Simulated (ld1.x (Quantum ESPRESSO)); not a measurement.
# A TM potential for Eu, from input to tests

Aim: build the potential from the settings below, then test how well it stands in for the atom: other configurations, scattering, ghost states and the plane-wave cutoff that it needs.

Method: ld1.x (Quantum ESPRESSO) 7.5, PBE, scalar-relativistic.

## Step 1: Starting point

Typed settings, in words:

```json
{
 "element": "europium (Eu, Z = 63)",
 "type": "norm-conserving Troullier–Martins (Kleinman–Bylander form)",
 "frozen core": "[Kr] 4d10",
 "valence charge": "17",
 "reference configuration": "4f7 5s2 5p6 5d0 6s2 6p0",
 "partial waves": "5p (bound): rc 1.80 bohr; 5d (bound, empty): rc 2.50 bohr; 4f (bound): rc 0.90 bohr; 5s (bound): rc 1.75 bohr",
 "occupied shells without a wave": "6s",
 "local potential": "the s channel",
 "core correction": "a·sin(br)/r model core inside 0.80 bohr"
}
```

The outer shells as boxes (Hund's rule for the drawing; the calculation is spin-unpolarised):

```
[Kr] core
4d [↑↓][↑↓][↑↓][↑↓][↑↓]
4f [↑ ][↑ ][↑ ][↑ ][↑ ][↑ ][↑ ]
5s [↑↓]
5p [↑↓][↑↓][↑↓]
5d [  ][  ][  ][  ][  ]
6s [↑↓]
6p [  ][  ][  ]
```

## Step 2: Generating the potential

Eu.in reads:

```
 &input
   title='Eu', zed=63., rel=1, dft='PBE', iswitch=3,
   config='[Xe] 4f7 5d0 6s2 6p0',
   nld=4, rlderiv=2.70, eminld=-5.0, emaxld=5.0, deld=0.02
 /
 &inputp
   pseudotype=2, tm=.true., lloc=0,
   nlcc=.true., rcore=0.80,
   file_pseudopw='Eu.UPF', file_wfcaegen='ae.wfc', file_wfcncgen='nc.wfc', file_beta='beta', file_chi='chi'
 /
4
5P  2  1   6.00   0.00  1.80  1.80  0.0
5D  3  2   0.00   0.00  2.50  2.50  0.0
4F  4  3   7.00   0.00  0.90  0.90  0.0
5S  1  0   2.00   0.00  1.75  1.75  0.0
 &test
   configts(1)='4f7 5s2 5p6 5d0 6s2 6p0'
 /
```

Started as:

```sh
ld1.x < Eu.in > Eu.out
```

What the program wrote to Eu.out (without the banner and most projector matrices):

```text
     Program LD1 v.7.5
     --------------------------- All-electron run ----------------------------

     Eu
     scalar relativistic calculation

     atomic number is 63.00
     dft =PBE   lsd =0 sic =0 latt =0  beta=0.20 tr2=1.0E-14
     Exchange-correlation= PBE
                           (   1   4   3   4   0   0   0)
     mesh =1261 r(mesh) = 100.16965 a.u. xmin = -7.00 dx = 0.01250
     1 Ry =  13.60569312 eV, c = 137.03599908

     n l     nl                  e(Ry)          e(Ha)          e(eV)
     1 0     1S 1( 2.00)     -3555.2366     -1777.6183    -48371.4578
     2 0     2S 1( 2.00)      -583.8115      -291.9057     -7943.1601
     2 1     2P 1( 6.00)      -520.1192      -260.0596     -7076.5819
     3 0     3S 1( 2.00)      -128.4701       -64.2351     -1747.9252
     3 1     3P 1( 6.00)      -108.6520       -54.3260     -1478.2859
     4 0     4S 1( 2.00)       -25.5039       -12.7520      -346.9986
     4 1     4P 1( 6.00)       -18.9862        -9.4931      -258.3200
     3 2     3D 1(10.00)       -82.1721       -41.0860     -1118.0082
     5 0     5S 1( 2.00)        -3.2828        -1.6414       -44.6643
     5 1     5P 1( 6.00)        -1.7473        -0.8736       -23.7732
     4 2     4D 1(10.00)        -9.9095        -4.9548      -134.8257
     4 3     4F 1( 7.00)        -0.1997        -0.0998        -2.7164
     5 2     5D 1( 0.00)        -0.1144        -0.0572        -1.5568
     6 0     6S 1( 2.00)        -0.2663        -0.1331        -3.6227
     6 1     6P 1( 0.00)        -0.0879        -0.0440        -1.1962

     final scf error:  7.6E-16 reached in  30 iterations

     Etot =  -21688.134433 Ry,  -10844.067217 Ha, -295082.101508 eV

     Ekin =   23237.148930 Ry,   11618.574465 Ha,  316157.517392 eV
     Encl =  -52865.583343 Ry,  -26432.791672 Ha, -719272.903739 eV
     Eh   =    8424.299131 Ry,    4212.149565 Ha,  114618.428746 eV
     Exc  =    -483.999150 Ry,    -241.999575 Ha,   -6585.143907 eV

     normalization and overlap integrals

     s(1S/1S) =  1.000000  <r> =   0.0223  <r2> =    0.0007  r(max) =   0.0142
     s(2S/2S) =  1.000000  <r> =   0.0951  <r2> =    0.0107  r(max) =   0.0806
     s(2P/2P) =  1.000000  <r> =   0.0839  <r2> =    0.0086  r(max) =   0.0652
     s(3S/3S) =  1.000000  <r> =   0.2495  <r2> =    0.0711  r(max) =   0.2275
     s(3P/3P) =  1.000000  <r> =   0.2480  <r2> =    0.0713  r(max) =   0.2247
     s(4S/4S) =  1.000000  <r> =   0.5660  <r2> =    0.3615  r(max) =   0.5256
     s(4P/4P) =  1.000000  <r> =   0.5994  <r2> =    0.4086  r(max) =   0.5526
     s(3D/3D) =  1.000000  <r> =   0.2259  <r2> =    0.0600  r(max) =   0.1839
     s(5S/5S) =  1.000000  <r> =   1.3808  <r2> =    2.1470  r(max) =   1.2298
     s(5P/5P) =  1.000000  <r> =   1.6302  <r2> =    3.0277  r(max) =   1.4111
     s(4D/4D) =  1.000000  <r> =   0.6541  <r2> =    0.4967  r(max) =   0.5737
     s(4F/4F) =  1.000000  <r> =   0.9778  <r2> =    1.3493  r(max) =   0.5956
     s(5D/5D) =  1.000000  <r> =   3.3753  <r2> =   14.4915  r(max) =   2.1584
     s(6S/6S) =  1.000000  <r> =   4.2666  <r2> =   20.7166  r(max) =   3.6034
     s(6P/6P) =  1.000000  <r> =   6.0331  <r2> =   41.9713  r(max) =   4.9252

     ------------------------ End of All-electron run ------------------------

     --------------------- Generating NC pseudopotential ---------------------

      Generating local pot.: lloc=0, matching radius rcloc =   1.7500

      Computing core charge for nlcc:

       r > 0.80 : true rho core
       r < 0.80 : rho core = a sin(br)/r    a=  46.29  b=   3.25

      Integrated core pseudo-charge :  17.68

      Wfc   5P  rcut= 1.789  Using Troullier-Martins method

      Wfc   5D  rcut= 2.477  Using Troullier-Martins method

      Wfc   4F  rcut= 0.911  Using Troullier-Martins method

     ------------------- End of pseudopotential generation -------------------

     [... the all-electron block is printed once more ...]


     Computing logarithmic derivative in   2.68622
     Computing logarithmic derivative in   2.68622
     Computing the partial wave expansion
       no projector for channel:   0
     R is outside the sphere for l=    1 j= 0.00
     R is outside the sphere for l=    2 j= 0.00
     R is outside the sphere for l=    3 j= 0.00

     ---------------------- Testing the pseudopotential ----------------------

     Eu
     scalar relativistic calculation

     atomic number is 63.00   valence charge is 17.00
     dft =PBE   lsd =0 sic =0 latt =0  beta=0.20 tr2=1.0E-14
     mesh =1261 r(mesh) = 100.16965 xmin = -7.00 dx = 0.01250

     n l     nl             e AE (Ry)        e PS (Ry)    De AE-PS (Ry)
     4 3     4F   1( 7.00)       -0.19965       -0.19945       -0.00020
     1 0     5S   1( 2.00)       -3.28277       -3.28278        0.00001
     2 1     5P   1( 6.00)       -1.74730       -1.74731        0.00001
     3 2     5D   1( 0.00)       -0.11443       -0.11442       -0.00000
     2 0     6S   1( 2.00)       -0.26626       -0.27773        0.01147  !
     3 1     6P   1( 0.00)       -0.08792       -0.08850        0.00058

     eps = 1.9E-15  iter = 16

     Etot =  -21688.134433 Ry,  -10844.067217 Ha, -295082.101508 eV
     Etotps =  -233.508728 Ry,    -116.754364 Ha,   -3177.048100 eV

     Ekin =     234.035935 Ry,     117.017967 Ha,    3184.221105 eV
     Encl =    -373.127319 Ry,    -186.563660 Ha,   -5076.655798 eV
     Ehrt =     176.182922 Ry,      88.091461 Ha,    2397.090777 eV
     Ecxc =     -72.671382 Ry,     -36.335691 Ha,    -988.744528 eV
     (Ecc =     -42.010071 Ry,     -21.005035 Ha,    -571.576132 eV)
     Epseu=    -197.928884 Ry,     -98.964442 Ha,   -2692.959656 eV

     ---------------------- End of pseudopotential test ----------------------
```

Wall time 2.2 s (1 thread, shared host). This counts the later configuration tests of the new file too.

All-electron and pseudo partial waves u(r) = r·R(r), from the program's wave files:

```tsv
r (bohr)	4f AE	4f PS
0.125	0.1207	0.0282
0.250	0.5088	0.3041
0.375	0.8388	0.7949
0.500	0.9984	1.0714
0.625	1.0234	1.0667
0.750	0.9752	0.9808
0.875	0.8958	0.8959
1.000	0.8079	0.8079
1.125	0.7222	0.7222
1.250	0.6429	0.6429
1.375	0.5712	0.5712
1.500	0.5073	0.5073
1.625	0.4509	0.4509
1.750	0.4011	0.4011
1.875	0.3574	0.3574
2.000	0.3191	0.3191
2.125	0.2855	0.2855
2.250	0.2561	0.2561
2.375	0.2302	0.2302
2.500	0.2075	0.2075
2.625	0.1874	0.1874
2.750	0.1698	0.1698
2.875	0.1541	0.1541
3.000	0.1403	0.1403
3.125	0.1280	0.1280
3.250	0.1171	0.1171
```

(Part 1 of 2 ends here.)
